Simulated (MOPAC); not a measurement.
**C6H4F2 (1,4-difluorobenzene): MNDOD**

Aim: the vertical ionisation energy of C6H4F2 (1,4-difluorobenzene) at MNDOD, from 2 runs. 

The results are computed with MOPAC 23.2.5.

5 further runs of the same task are left out: 5 set aside as unsound or not needed.

**1. Starting point**

C6H4F2: 12 atoms, total charge 0, spin state singlet. As SMILES, `Fc1ccc(F)cc1`. Geometry: optimised at MNDOD.

Bond lengths: F1–C2 1.325 Å, C2–C3 1.422 Å, C3–C4 1.402 Å, C4–C5 1.422 Å, C5–F6 1.325 Å, C5–C7 1.422 Å, C2–C8 1.422 Å, C7–C8 1.402 Å, C3–H9 1.091 Å, C4–H10 1.091 Å, C7–H11 1.091 Å, C8–H12 1.091 Å. Some angles: F1–C2–C3 119.9°, F1–C2–C8 119.9°, C3–C2–C8 120.2°, C2–C3–C4 119.9°, C3–C4–C5 119.9°, C4–C5–F6 119.9°, C4–C5–C7 120.2°, F6–C5–C7 119.9°, C5–C7–C8 119.9°, C2–C8–C7 119.9°.

**2. The harmonic vibrations at MNDOD**

c6h4f2.mop reads:

```
mndod thermo(200,600,200) force aux(precision=9) threads=1
C6H4F2, MNDOD

F      0.836467 +1    -1.525909 +1     2.114226 +1
C      0.432800 +1    -0.787415 +1     1.090686 +1
C      0.736533 +1     0.601500 +1     1.055062 +1
C      0.309392 +1     1.382906 +1    -0.027233 +1
C     -0.426742 +1     0.784961 +1    -1.086883 +1
F     -0.830657 +1     1.523569 +1    -2.110244 +1
C     -0.730309 +1    -0.603937 +1    -1.051305 +1
C     -0.303017 +1    -1.385488 +1     0.030864 +1
H      1.300790 +1     1.065802 +1     1.864888 +1
H      0.545544 +1     2.447552 +1    -0.048979 +1
H     -1.294399 +1    -1.068177 +1    -1.861163 +1
H     -0.538718 +1    -2.450208 +1     0.052396 +1
```

On the command line:

```console
mopac c6h4f2.mop
```

c6h4f2.out:

```text
MOPAC v23.2.5
MNDOD CALCULATION RESULTS
[...]
           Empirical Formula: C6 H4 F2  =    12 atoms
      MOLECULAR POINT GROUP   :   D2h
[...]
 DIPOLE           X         Y         Z       TOTAL
 POINT-CHG.    -0.000     0.000     0.001     0.001
 HYBRID         0.000    -0.000     0.000     0.000
 SUM           -0.000     0.000     0.001     0.001
          GRADIENT NORM =   0.19893
[...]
          ZERO POINT ENERGY      56.489 KCAL/MOL
[...]
 FREQUENCY           140.92         C  3 -- C  4         +12.4% (124.9%)      0.0%
[...]
 FREQUENCY           352.48         C  3 -- C  4         +19.7% ( 95.5%)      0.0%
[...]
 FREQUENCY          3405.09         C  8 -- H 12         +24.5% ( 50.1%)    100.0%
[...]
 FREQUENCY          3405.17         C  3 -- H  9         +24.5% ( 50.1%)    100.0%
[...]
 FREQUENCY          3413.26         C  7 -- H 11         +24.4% ( 49.9%)    100.0%
[...]
 FREQUENCY          3415.60         C  8 -- H 12         +24.4% ( 49.9%)    100.0%
[...]
   TEMP. (K)   PARTITION FUNCTION   H.O.F.    ENTHALPY  HEAT CAPACITY ENTROPY
                                   KCAL/MOL   CAL/MOLE    CAL/K/MOL  CAL/K/MOL
 298.00  VIB.     0.5379D+01                  1846.2643    15.8376     9.5392
         ROT.     0.7426D+05                   888.3052     2.9809    25.2688
         INT.     0.3995D+06                  2734.5695    18.8185    34.8080
         TRA.     0.1178D+28                  1480.5087     4.9681    40.1088
         TOT.                      -71.028    4215.0782    23.7866    74.9168
 200.00  VIB.     0.2158D+01                   634.1719     8.8955     4.6990
         ROT.     0.4083D+05                   596.1780     2.9809    24.0801
[...]
           FORCE CONSTANT IN CARTESIAN COORDINATES (Millidynes/A)
    ATOM   CHEMICAL       X               Y               Z
   NUMBER   SYMBOL  FORCE CONSTANT  FORCE CONSTANT  FORCE CONSTANT
      1       F       12.473759        1.290928        0.379644
      2       C       16.438610       10.781940        2.576039
      3       C       11.846574       11.621569        2.451125
      4       C       11.846218       11.621925        2.451125
      5       C       16.438610       10.781940        2.576039
      6       F       12.473759        1.290928        0.379644
      7       C       11.846574       11.621569        2.451125
      8       C       11.846218       11.621925        2.451125
      9       H        2.285886        5.103718        0.402565
     10       H        2.284464        5.105140        0.402565
[...]
 * JOB ENDED NORMALLY *
[...]
```

It took 0.1 s on 1 thread of AMD EPYC 9R45 (Zen 5), shared host.

**3. The doublet cation: the energy at MNDOD**

calc.mop reads:

```
MNDOD CHARGE=1 DISP 1SCF DOUBLET UHF AUX(PRECISION=9) THREADS=1
C6H4F2 energy

F 0.836467 1 -1.525909 1 2.114226 1
C 0.432800 1 -0.787415 1 1.090686 1
C 0.736533 1 0.601500 1 1.055062 1
C 0.309392 1 1.382906 1 -0.027233 1
C -0.426742 1 0.784961 1 -1.086883 1
F -0.830657 1 1.523569 1 -2.110244 1
C -0.730309 1 -0.603937 1 -1.051305 1
C -0.303017 1 -1.385488 1 0.030864 1
H 1.300790 1 1.065802 1 1.864888 1
H 0.545544 1 2.447552 1 -0.048979 1
H -1.294399 1 -1.068177 1 -1.861163 1
H -0.538718 1 -2.450208 1 0.052396 1
```

On the command line:

```console
mopac calc.mop
```

calc.out, cut to the lines that bear on the results:

```text
MOPAC v23.2.5
MNDOD CALCULATION RESULTS
[...]
           Empirical Formula: C6 H4 F2  =    12 atoms
      MOLECULAR POINT GROUP   :   D2h
[...]
     SCF FIELD WAS ACHIEVED
[...]
                              SUM =        141.10462 KCAL/MOL = FINAL HEAT OF FORMATION
          TOTAL ENERGY            =      -1773.01514 EV
          ELECTRONIC ENERGY       =      -5961.37972 EV
          CORE-CORE REPULSION     =       4188.36459 EV
          COSMO AREA              =        136.64 SQUARE ANGSTROMS
          COSMO VOLUME            =        127.51 CUBIC ANGSTROMS
          IONIZATION POTENTIAL    =         15.921902 EV
          ALPHA SOMO LUMO (EV)    =        -15.922 -7.103
          BETA  SOMO LUMO (EV)    =        -16.191 -8.851
          NO. OF ALPHA ELECTRONS  =         21
          NO. OF BETA  ELECTRONS  =         20
          MOLECULAR WEIGHT        =        114.0944         POINT GROUP:  D2h
[...]
                             CARTESIAN COORDINATES
   1    F        0.836467000    -1.525909000     2.114226000
[...]
              NET ATOMIC CHARGES AND DIPOLE CONTRIBUTIONS
  ATOM NO.   TYPE          CHARGE      No. of ELECS.   s-Pop       p-Pop
    1          F          -0.077919        7.0779     1.88218     5.19574
    2          C           0.331653        3.6683     1.19122     2.47713
    3          C          -0.023874        4.0239     1.22333     2.80055
    4          C          -0.024207        4.0242     1.22327     2.80094
    5          C           0.331688        3.6683     1.19118     2.47713
    6          F          -0.077920        7.0779     1.88218     5.19574
    7          C          -0.023911        4.0239     1.22330     2.80061
    8          C          -0.024120        4.0241     1.22328     2.80084
    9          H           0.147163        0.8528     0.85284
   10          H           0.147154        0.8528     0.85285
   11          H           0.147132        0.8529     0.85287
   12          H           0.147160        0.8528     0.85284
 DIPOLE           X         Y         Z       TOTAL
 POINT-CHG.     0.001    -0.000    -0.000     0.001
 HYBRID        -0.000    -0.000    -0.000     0.000
 SUM            0.001    -0.000    -0.000     0.001
[...]
                    (S**2)  =    0.807824
[...]
 * JOB ENDED NORMALLY *
[...]
```

Wall time 0.04 s (1 thread of AMD EPYC 9R45 (Zen 5), shared host).

**4. Results**

At MNDOD:

| quantity | value |
| --- | --- |
| run 2, MNDOD: heat of formation | -71.0 kcal/mol |
| run 2, MNDOD: lowest harmonic wavenumber | 141 cm⁻¹ |
| run 2, MNDOD: highest harmonic wavenumber | 3416 cm⁻¹ |
| run 2, MNDOD: zero-point energy | 236.3 kJ/mol |
| doublet cation: total energy | -65.15710 Eh |
| doublet cation: HOMO energy (over α and β) | -15.92 eV |
| doublet cation: LUMO energy (over α and β) | -8.85 eV |
| doublet cation: heat of formation | 141.1 kcal/mol |
| doublet cation: ⟨S²⟩ | 0.808 |
| vertical ionisation energy (to the doublet cation) | 9.199 eV |

What this shows: Removing an electron at fixed nuclei costs 9.20 eV (212 kcal/mol). All 30 modes (run 2, MNDOD) are real, so the shape is a minimum at this level.
